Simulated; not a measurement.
# AsW2N: optical response, part 3 of 4

The task, for AsW2N: relax the cell, tighten the relaxation for response calculations and get the dielectric function.

DFT LDA, scalar-relativistic, plane waves, PAW. This is a trial structure built by rule; it need not be a known or stable form of this composition.

## (5) Relaxing to 0.001 eV/Å, with the smearing for a metal

The response runs start from a cell at rest, found with their own mesh and filling of the bands.

Contents of input.yaml:

```yaml
crystal:
  lattice:
    - [1.6311690804, 0.9417559078, 5.7362144265]
    - [-1.6311690804, 0.9417559078, 5.7362144265]
    - [0.0, -1.8835118152, 5.7362144266]
  atoms:
    - { symbol: As, position: [0.0, 0.0, 0.0] }
    - { symbol: W, position: [0.2219930782, 0.2219930782, 0.2219930782] }
    - { symbol: W, position: [0.7780069218, 0.7780069218, 0.7780069218] }
    - { symbol: "N", position: [0.5, 0.5, 0.5] }
basis:
  ecutwfc: 420
kpoints:
  mp_grid: { grid: [15, 15, 15] }
hamiltonian:
  xc: lda
scf:
  occupations: { method: fermi_dirac, width: 0.15 }
output:
  forces: true
  stress: true
  eigenvalues: true
relax:
  adjacent_minimum: "off"
  f_tol: 0.001
  max_steps: 60
  cell: { stress_tol: 0.01 }
```

Output:

```text
Warning: RAYON_NUM_THREADS=1 ignored (pool sized by the plan → 1); use --threads N
basis.fft_grid_basis auto: the FFT boxes are laid along the combinations [[1, 0, -1], [0, 1, -1], [0, 0, 1]] of the cell's own vectors, 3.262, 3.262 and 6.038 Å long. The dense box has 24×24×45 points. Along the cell's own vectors, as sized, it would have 45×45×45, 3.52 times as many. Of the 12 symmetry operations that the crystal satisfies within crystal.symmetry.tolerance (time reversal apart; of a slab, those that keep its plane) the dense box along the cell's own vectors carries 12, and the one as laid loses 8 of those. basis.fft_grid_basis: typed keeps the cell's own vectors: state it where this run's energies or levels are differenced outside the engine with another run's, or held beside a run that keeps those vectors.
Engine: dft, x86_64-unknown-linux-gnu
Pseudopotentials: kind: paw
Pseudopotential: As, paw, valence charge 15, recommended cutoff 420 eV (normal), As.paw
Pseudopotential: W, paw, valence charge 14, recommended cutoff 420 eV (normal), W.paw
Pseudopotential: N, paw, valence charge 5, recommended cutoff 420 eV (normal), N.paw
Functional definition: SPW92
  exchange = slater_x
  correlation = pw_c
Crystal: 4 atoms, lattice volume = 52.871 Å³
Basis set: ecut = 420 eV, 1063 PW (Γ), FFT grids on a1−a3, a2−a3, a3
Bands: 29, of which v1, the nominal top of the filled ones, is band 24 counted from 1 (23 counted from 0)
Symmetry: 12 space group operations
Space group: R-3m (ITA 166), of the structure as read, at distance tolerance 3.8e-5 Å
k-points: 344 of 3375
Non-local potential: As, projectors of the file, l = 0: 2, l = 1: 2, l = 2: 3, l = 3: 1
Non-local potential: W, projectors of the file, l = 0: 3, l = 1: 2, l = 2: 2, l = 3: 1
Non-local potential: N, projectors of the file, l = 0: 2, l = 1: 2, l = 2: 1
PAW form: soft (Blöchl's): semilocal exchange-correlation on the pseudo side does not see the compensation charge
PAW frozen core: As, regenerated for the run's functional, and the local potential with it (the file was generated under x = pbe(κ = 0.804, μ = 0.2195149727645171), c = pbe(β = 0.06672455060314922))
PAW frozen core: W, regenerated for the run's functional, and the local potential with it (the file was generated under x = pbe(κ = 0.804, μ = 0.2195149727645171), c = pbe(β = 0.06672455060314922))
PAW frozen core: N, regenerated for the run's functional, and the local potential with it (the file was generated under x = pbe(κ = 0.804, μ = 0.2195149727645171), c = pbe(β = 0.06672455060314922))
PAW one-centre angular grid: As, 590 points (default); XC on 64 Gauss nodes
PAW one-centre angular grid: W, 590 points (default); XC on 64 Gauss nodes
PAW one-centre angular grid: N, 110 points (default); XC on 64 Gauss nodes
Initial density: superposition of atomic densities (neutral atoms: chi_scale 0, normalization atom), corrected by the library's trained network
Initial wavefunctions: pseudopotential atomic-orbital guess
Functional: x = slater, c = lda
SCF iter   1: F=—  HF=-25406.811567 eV  |F-HF|=—  |Δ(HF+E_count)|=         —  Δρ=1.51e-2  dr2=1.68e-1  ethr=1.77e-3  ⟨swp⟩=5.0  Hψ=42689  notcnv=0
preconditioner: auto → Kerker (q_TF=auto, 2.685 Å⁻¹)  [metal: Δε(μ)=0.004 eV  Ē_g=8.367 eV  σ=0.150 eV  W_gap=0.01  n_scr=22 (ndim 8)  ℏωp=24.0 eV  f_vac=0.000  D(μ)=1.83/eV (n_scr^D=16)]
SCF iter   2: F=—  HF=-25406.785492 eV  |F-HF|=—  |Δ(HF+E_count)|=   2.61e-2  Δρ=7.92e-3  dr2=5.26e-2  ethr=3.50e-4  ⟨swp⟩=1.0  Hψ=12731  notcnv=0
SCF iter   3: F=—  HF=-25406.772887 eV  |F-HF|=—  |Δ(HF+E_count)|=   1.26e-2  Δρ=1.53e-3  dr2=2.99e-3  ethr=1.10e-4  ⟨swp⟩=2.0  Hψ=12712  notcnv=0
SCF iter   4: F=—  HF=-25406.772078 eV  |F-HF|=—  |Δ(HF+E_count)|=   8.08e-4  Δρ=4.31e-4  dr2=2.10e-4  ethr=6.23e-6  ⟨swp⟩=2.0  Hψ=15530  notcnv=0
SCF iter   5: F=—  HF=-25406.772006 eV  |F-HF|=—  |Δ(HF+E_count)|=   7.26e-5  Δρ=2.33e-4  dr2=3.26e-5  ethr=4.38e-7  ⟨swp⟩=2.0  Hψ=15348  notcnv=0
SCF iter   6: F=—  HF=-25406.771997 eV  |F-HF|=—  |Δ(HF+E_count)|=   8.15e-6  Δρ=5.27e-5  dr2=2.20e-6  ethr=6.79e-8  ⟨swp⟩=2.0  Hψ=15299  notcnv=0
SCF iter   7: F=-25406.771997 eV  HF=-25406.771997 eV  |F-HF|=2.18e-8  |Δ(HF+E_count)|=   4.47e-7  Δρ=1.01e-5  dr2=6.07e-8  ethr=2.08e-10  ⟨swp⟩=3.8  Hψ=41694  notcnv=0
the search or the solves at the SCF's close seem to have found levels that the self-consistency loop had missed (the run counts 3). By its estimate they hold 1.97e-11 electrons. The energies and the density leave them out; if the run goes on with those levels, later outputs use occupations computed again with them
SCF 1 converged in 7 iterations: F = -25406.771997 eV  dr2 = 6.07e-8
relax step   1: F+E_penalty+E_count = -25406.77199703 eV  Δ(F+E_penalty+E_count) = +0.000e0 eV  max|allowed force component| = 8.724e-2 eV/Å  Δτ_max = 0.0000 Å  P = +0.421 GPa  Ω = 52.871 Å³  (7 SCF iters, dr2 threshold 1.00e-7 eV, accepted)
Crystal: 4 atoms, lattice volume = 52.973 Å³
Basis set: ecut = 420 eV, 1051 PW (Γ), FFT grids on a1−a3, a2−a3, a3
Initial density: handed on by an earlier stage of this run
Initial wavefunctions: those handed on with the density
iter 1 solved again at ethr=5.35e-6 eV; its pass at ethr=3.10e-3 eV (dr2=2.57e-3 eV) is discarded
SCF iter   1: F=—  HF=-25406.773966 eV  |F-HF|=—  |Δ(HF+E_count)|=         —  Δρ=1.68e-3  dr2=2.50e-3  ethr=5.35e-6  ⟨swp⟩=2.1  Hψ=49616  notcnv=0
preconditioner: auto → Kerker (q_TF=auto, 2.684 Å⁻¹)  [metal: Δε(μ)=0.004 eV  Ē_g=8.411 eV  σ=0.150 eV  W_gap=0.01  n_scr=22 (ndim 8)  ℏωp=23.9 eV  f_vac=0.000  D(μ)=1.92/eV (n_scr^D=16)]
SCF iter   2: F=—  HF=-25406.773623 eV  |F-HF|=—  |Δ(HF+E_count)|=   3.43e-4  Δρ=9.52e-4  dr2=9.98e-4  ethr=5.20e-6  ⟨swp⟩=1.0  Hψ=9977  notcnv=0
SCF iter   3: F=—  HF=-25406.773382 eV  |F-HF|=—  |Δ(HF+E_count)|=   2.41e-4  Δρ=1.45e-4  dr2=3.46e-5  ethr=2.08e-6  ⟨swp⟩=2.0  Hψ=12156  notcnv=0
SCF iter   4: F=—  HF=-25406.773374 eV  |F-HF|=—  |Δ(HF+E_count)|=   7.36e-6  Δρ=7.15e-5  dr2=4.06e-6  ethr=7.20e-8  ⟨swp⟩=2.0  Hψ=15535  notcnv=0
SCF iter   5: F=—  HF=-25406.773374 eV  |F-HF|=—  |Δ(HF+E_count)|=   6.77e-7  Δρ=2.70e-5  dr2=3.32e-7  ethr=8.46e-9  ⟨swp⟩=2.0  Hψ=15537  notcnv=0
SCF iter   6: F=-25406.773373 eV  HF=-25406.773373 eV  |F-HF|=1.58e-8  |Δ(HF+E_count)|=   2.59e-7  Δρ=9.02e-6  dr2=3.68e-8  ethr=6.92e-10  ⟨swp⟩=4.8  Hψ=37528  notcnv=0
SCF 2 converged in 6 iterations: F = -25406.773373 eV  dr2 = 3.68e-8
relax step   2: F+E_penalty+E_count = -25406.77337324 eV  Δ(F+E_penalty+E_count) = -1.376e-3 eV  max|allowed force component| = 5.184e-2 eV/Å  Δτ_max = 0.0035 Å  P = -0.571 GPa  Ω = 52.973 Å³  energy of the carried Pulay correction = -1.737e-4 eV  (6 SCF iters, dr2 threshold 4.00e-7 eV, accepted)
Crystal: 4 atoms, lattice volume = 52.874 Å³
iter 1 solved again at ethr=9.30e-8 eV; its pass at ethr=3.10e-3 eV (dr2=4.46e-5 eV) is discarded
SCF iter   1: F=—  HF=-25406.773759 eV  |F-HF|=—  |Δ(HF+E_count)|=         —  Δρ=2.53e-4  dr2=3.95e-5  ethr=9.30e-8  ⟨swp⟩=2.0  Hψ=49665  notcnv=0
preconditioner: auto → Kerker (q_TF=auto, 2.685 Å⁻¹)  [metal: Δε(μ)=0.003 eV  Ē_g=8.430 eV  σ=0.150 eV  W_gap=0.00  n_scr=22 (ndim 8)  ℏωp=24.0 eV  f_vac=0.000  D(μ)=1.91/eV (n_scr^D=16)]
SCF iter   2: F=—  HF=-25406.773752 eV  |F-HF|=—  |Δ(HF+E_count)|=   6.99e-6  Δρ=9.93e-5  dr2=7.62e-6  ethr=8.23e-8  ⟨swp⟩=2.0  Hψ=11900  notcnv=0
SCF iter   3: F=—  HF=-25406.773751 eV  |F-HF|=—  |Δ(HF+E_count)|=   1.59e-6  Δρ=2.23e-5  dr2=4.13e-7  ethr=1.59e-8  ⟨swp⟩=2.0  Hψ=13151  notcnv=0
iter 4 did not close the SCF: its close was put off for the readings that it lacked (scf_convergence_deferred on its scf_iter line)
SCF iter   4: F=-25406.773751 eV  HF=-25406.773751 eV  |F-HF|=7.55e-9  |Δ(HF+E_count)|=   9.66e-8  Δρ=3.45e-6  dr2=9.53e-9  ethr=8.61e-10  ⟨swp⟩=2.0  Hψ=12227  notcnv=0
iter 5 did not close the SCF: its close was put off for the readings that it lacked (scf_convergence_deferred on its scf_iter line)
SCF iter   5: F=-25406.773751 eV  HF=-25406.773751 eV  |F-HF|=2.98e-9  |Δ(HF+E_count)|=   1.19e-9  Δρ=1.32e-6  dr2=1.03e-9  ethr=1.99e-11  ⟨swp⟩=2.0  Hψ=15537  notcnv=0
SCF iter   6: F=-25406.773751 eV  HF=-25406.773751 eV  |F-HF|=1.42e-10  |Δ(HF+E_count)|=   1.33e-9  Δρ=5.95e-7  dr2=2.67e-10  ethr=2.15e-12  ⟨swp⟩=1.0  Hψ=26785  notcnv=0
SCF 3 converged in 6 iterations: F = -25406.773751 eV  dr2 = 2.67e-10
relax step   3: F+E_penalty+E_count = -25406.77375054 eV  Δ(F+E_penalty+E_count) = -3.773e-4 eV  max|allowed force component| = 1.007e-2 eV/Å  Δτ_max = 0.0003 Å  P = -0.024 GPa  Ω = 52.874 Å³  energy of the carried Pulay correction = -5.864e-6 eV  (6 SCF iters, dr2 threshold 4.00e-7 eV, accepted)
[... 11 lines left out ...]
relax step   4: F+E_penalty+E_count = -25406.77375381 eV  Δ(F+E_penalty+E_count) = -3.272e-6 eV  max|allowed force component| = 1.852e-3 eV/Å  Δτ_max = 0.0003 Å  P = -0.002 GPa  Ω = 52.874 Å³  energy of the carried Pulay correction = -5.921e-6 eV  (6 SCF iters, dr2 threshold 6.34e-9 eV, accepted)
[... 12 lines left out ...]
relax step   5: F+E_penalty+E_count = -25406.77375629 eV  Δ(F+E_penalty+E_count) = -2.478e-6 eV  max|allowed force component| = 4.724e-5 eV/Å  Δτ_max = 0.0001 Å  P = +0.000 GPa  Ω = 52.873 Å³  energy of the carried Pulay correction = -3.558e-6 eV  (6 SCF iters, dr2 threshold 2.14e-10 eV, accepted)
[... 16 lines left out ...]
relax step   6: F+E_penalty+E_count = -25406.77378238 eV  Δ(F+E_penalty+E_count) = -2.609e-5 eV  max|allowed force component| = 6.740e-5 eV/Å  Δτ_max = 0.0000 Å  P = +0.001 GPa  Ω = 52.873 Å³  stress off target by 2.22e-2 GPa  SCF on the basis re-selected at this cell (its energy is not comparable with the rows above)  (9 SCF iters)
[... 12 lines left out ...]
relax step   7: F+E_penalty+E_count = -25406.77378498 eV  Δ(F+E_penalty+E_count) = -2.603e-6 eV  max|allowed force component| = 1.166e-4 eV/Å  Δτ_max = 0.0000 Å  P = +0.001 GPa  Ω = 52.872 Å³  energy of the carried Pulay correction = +1.625e-6 eV  (6 SCF iters, dr2 threshold 1.24e-9 eV, accepted)
iter 1 solved again at ethr=2.25e-8 eV; its pass at ethr=3.10e-3 eV (dr2=1.08e-5 eV) is discarded
SCF iter   1: F=—  HF=-25406.773782 eV  |F-HF|=—  |Δ(HF+E_count)|=         —  Δρ=9.77e-7  dr2=9.92e-11  ethr=2.25e-8  ⟨swp⟩=3.5  Hψ=72508  notcnv=0
eigensolver tolerance schedule: the retry pair's looser diagonalisation over-reported the residual by 109048.40 of it (diagonalisation noise at 3.83 of the residual, at the tolerance the schedule requests for it); recorded, not acted on — ethr = c·dr2/N_el stays at c = 1.0e-1
SCF iter   2: F=—  HF=-25406.773782 eV  |F-HF|=—  |Δ(HF+E_count)|=   3.60e-7  Δρ=5.06e-7  dr2=1.84e-11  ethr=1.00e-12  ⟨swp⟩=3.7  Hψ=25644  notcnv=0
SCF iter   3: F=—  HF=-25406.773782 eV  |F-HF|=—  |Δ(HF+E_count)|=  7.28e-12  Δρ=1.43e-7  dr2=2.11e-12  ethr=1.00e-12  ⟨swp⟩=1.0  Hψ=9976  notcnv=0
iter 4 did not close the SCF: its close was put off for the readings that it lacked (scf_convergence_deferred on its scf_iter line)
SCF iter   4: F=-25406.773782 eV  HF=-25406.773782 eV  |F-HF|=7.28e-12  |Δ(HF+E_count)|=  2.18e-11  Δρ=2.28e-8  dr2=3.42e-13  ethr=1.00e-12  ⟨swp⟩=1.0  Hψ=9976  notcnv=0
iter 5 did not close the SCF: its close was put off for the readings that it lacked (scf_convergence_deferred on its scf_iter line)
SCF iter   5: F=-25406.773782 eV  HF=-25406.773782 eV  |F-HF|=7.28e-12  |Δ(HF+E_count)|=  2.18e-11  Δρ=1.36e-8  dr2=1.05e-13  ethr=1.00e-12  ⟨swp⟩=1.0  Hψ=9976  notcnv=0
iter 6 did not close the SCF: its close was put off for the readings that it lacked (scf_convergence_deferred on its scf_iter line)
SCF iter   6: F=-25406.773782 eV  HF=-25406.773782 eV  |F-HF|=1.09e-11  |Δ(HF+E_count)|=  3.64e-12  Δρ=3.98e-9  dr2=1.08e-14  ethr=1.00e-12  ⟨swp⟩=1.0  Hψ=9976  notcnv=0
iter 7 did not close the SCF: its close was put off for the readings that it lacked (scf_convergence_deferred on its scf_iter line)
SCF iter   7: F=-25406.773782 eV  HF=-25406.773782 eV  |F-HF|=3.64e-12  |Δ(HF+E_count)|=  1.09e-11  Δρ=1.53e-9  dr2=1.41e-15  ethr=1.00e-12  ⟨swp⟩=1.0  Hψ=9976  notcnv=0
SCF iter   8: F=-25406.773782 eV  HF=-25406.773782 eV  |F-HF|=3.64e-12  |Δ(HF+E_count)|=  1.09e-11  Δρ=3.16e-10  dr2=4.67e-17  ethr=1.00e-12  ⟨swp⟩=2.1  Hψ=25416  notcnv=0
SCF 8 converged in 8 iterations: F = -25406.773782 eV  dr2 = 4.67e-17
relax step   8: F+E_penalty+E_count = -25406.77378198 eV  Δ(F+E_penalty+E_count) = +3.004e-6 eV  max|allowed force component| = 1.123e-4 eV/Å  Δτ_max = 0.0000 Å  P = +0.001 GPa  Ω = 52.872 Å³  stress off target by 3.19e-3 GPa  SCF on the basis re-selected at this cell (its energy is not comparable with the rows above)  (8 SCF iters)
basis re-selected at this cell: Δ(F+E_penalty+E_count) = +3.004e-6 eV, ΔP = -0.000 GPa vs the last step (what re-selecting the basis moved, of the pressure what is left beyond the Pulay correction that the steps carried, after the strain that the cell walked since its last selection, with what the two solves' SCF thresholds leave and, on support functions, any second-order correction that the steps lacked; it is no measure of the basis error at this ecutwfc). This SCF's stress stands 3.19e-3 GPa from its target on what of the cell is left free (relax.cell.stress_tol is 1.00e-2 GPa) and its largest allowed force component is 1.12e-4 eV/Å (relax.f_tol is 1.00e-3 eV/Å): within both
SCF converged after 8 iterations
Free energy (F): -25406.773782 eV
Harris-Foulkes:  -25406.773782 eV  (|F-HF|=3.64e-12)
Internal energy: -25406.625360 eV  (E = F + TS)
E sigma→0 (E₀):  -25406.699571 eV
Entropy (-TS):   -0.148422 eV (-37.106 meV/atom)
Fermi energy:    20.110570 eV
--- Per-component energies (eV) ---
  E_band       = -310.787544
  E_kinetic    = 1149.144544
  E_local      = -2793.268854  (includes V_loc(G=0)·N_el)
  E_nonlocal   = -602.347562
  E_hartree    = 1315.534820
  E_xc         = -671.740685
  E_vxc        = -637.697533  (∫ρ·V_xc dr)
  E_paw        = -18493.864134  (= ΣΔE_a)
  E_vpaw       = -57.687804  (= ΣTr[D̂ρ^β])
  E_aug_tail   = 0.000025  (compensation charges beyond the density's cutoff)
  E_ewald      = -5312.805094
  E_core_change = 2.721580  (= ΣΔE_core)
  E_smearing   = -0.148422  (= −TS)
  E_closure    = -0.000000  (closes the sum)
  Σ components = -25406.773782   (vs F -25406.773782, Δ=0.00e0)
--- Forces (eV/Å), atoms counted from 1 ---
  atom   1  As    -0.00000000     0.00000000    -0.00000000
  atom   2  W     -0.00000000     0.00000000     0.00011227
  atom   3  W      0.00000000    -0.00000000    -0.00011227
  atom   4  N     -0.00000000     0.00000000    -0.00000000
  max |Σ_I F_I| component: 2.78e-17 eV/Å
--- Stress (GPa, compression-positive) ---
       -0.000290       0.000000       0.000000
        0.000000      -0.000290       0.000000
        0.000000       0.000000       0.003190
  P = ⅓ Tr σ = 0.0009 GPa (0.009 kbar)
--- Band table (eV; the first three rows and the last of 344) ---
  k-point 0: bands = ["-54.7303", "-54.6092", "-19.4118", "-19.0501", "-19.0501", "-18.8034", "-18.8034", "-18.5864", "-16.0707", "-16.0707", "-16.0633", "-16.0609", "-16.0609", "2.0193", "6.7850", "10.2470", "11.6511", "11.6511", "16.2259", "16.8522", "16.8522", "19.4673", "19.6895", "19.6895", "20.2268", "20.5550", "21.0347", "21.0347", "21.8060"]
  k-point 1: bands = ["-54.7286", "-54.6098", "-19.4110", "-19.0714", "-19.0583", "-18.8086", "-18.8015", "-18.5844", "-16.0705", "-16.0703", "-16.0628", "-16.0610", "-16.0608", "2.0684", "6.8002", "10.3513", "11.6595", "11.6934", "16.1137", "16.7379", "16.8781", "19.0855", "19.4732", "19.6315", "20.2945", "20.7461", "21.0770", "21.3452", "21.8829"]
  k-point 2: bands = ["-54.7234", "-54.6116", "-19.4105", "-19.1281", "-19.0804", "-18.8217", "-18.7971", "-18.5814", "-16.0701", "-16.0691", "-16.0620", "-16.0606", "-16.0602", "2.2018", "6.8661", "10.6108", "11.7145", "11.8104", "15.9029", "16.3708", "16.9491", "18.2525", "19.2031", "19.5939", "20.4399", "20.9344", "20.9701", "22.2353", "22.2801"]
  k-point 343: bands = ["-54.7284", "-54.6100", "-19.4013", "-19.0695", "-19.0554", "-18.8108", "-18.8048", "-18.5959", "-16.0705", "-16.0699", "-16.0626", "-16.0610", "-16.0607", "2.1824", "6.4097", "11.3429", "11.5355", "11.7348", "14.4674", "16.7745", "17.0013", "18.2283", "18.6005", "19.5847", "20.5561", "21.4715", "21.5154", "23.2908", "23.4375"]
--- Relaxed structure (6 steps of the walk, 6 accepted, 2 SCFs on fresh bases) ---
  F+E_penalty+E_count = -25406.77378198 eV   max|allowed force component| = 1.123e-4 eV/Å   (the final SCF, on the basis selected at the relaxed cell)
  cell:  # Å, volume = 52.8717 Å³
    - [1.6250796073901168, 0.9382401489507051, 5.779411326628617]
    - [-1.6250796073901168, 0.9382401489507051, 5.779411326628617]
    - [6.843714031658211e-34, -1.8764802973930617, 5.779411326711143]
  atoms:
    - { symbol: As, position: [7.875418728140971e-21, 7.87541872814094e-21, 7.875418726507317e-21] }
    - { symbol: W, position: [0.22216342627435118, 0.22216342627435118, 0.22216342627435115] }
    - { symbol: W, position: [0.7778365737256488, 0.7778365737256488, 0.7778365737256487] }
    - { symbol: N, position: [0.5000000000000001, 0.5000000000000001, 0.5] }
```

Run time: 81 s. Hardware: 1 thread of an x86-64 CPU, shared host; peak memory 0.73 GiB.

The steps of the relaxation:

```
step  E - E(step 1) (eV/cell)  largest force component (eV/Å)  pressure (GPa)  volume (Å³)
   1                   0.0000                          0.0872            0.42        52.87
   2                  -0.0014                          0.0518           -0.57        52.97
   3                  -0.0018                          0.0101           -0.02        52.87
   4                  -0.0018                          0.0019            0.00        52.87
   5                  -0.0018                          0.0000            0.00        52.87
   6                  -0.0018                          0.0001            0.00        52.87
   7                  -0.0018                          0.0001            0.00        52.87
   8                  -0.0018                          0.0001            0.00        52.87
```

Step 1 is the start. Steps 6, 8 each repeat the geometry before them on a plane-wave basis chosen anew, so the energy can jump there without any move.

Lengths and angles in the start's conventional setting:

|  | before | after | change |
| --- | --- | --- | --- |
| a (Å) | 3.262 | 3.250 | -0.4 % |
| b (Å) | 3.262 | 3.250 | -0.4 % |
| c (Å) | 17.209 | 17.338 | +0.8 % |
| volume (Å³/atom) | 13.22 | 13.22 | 0.0 % |
| shortest distance (Å) | 2.110 | 2.109 | -0.1 % |
| space group (0.01 Å) | R-3m | R-3m | same |

The run keeps the 12 symmetry operations of the start, so it could not have lowered the symmetry.

[end of part 3 of 4]
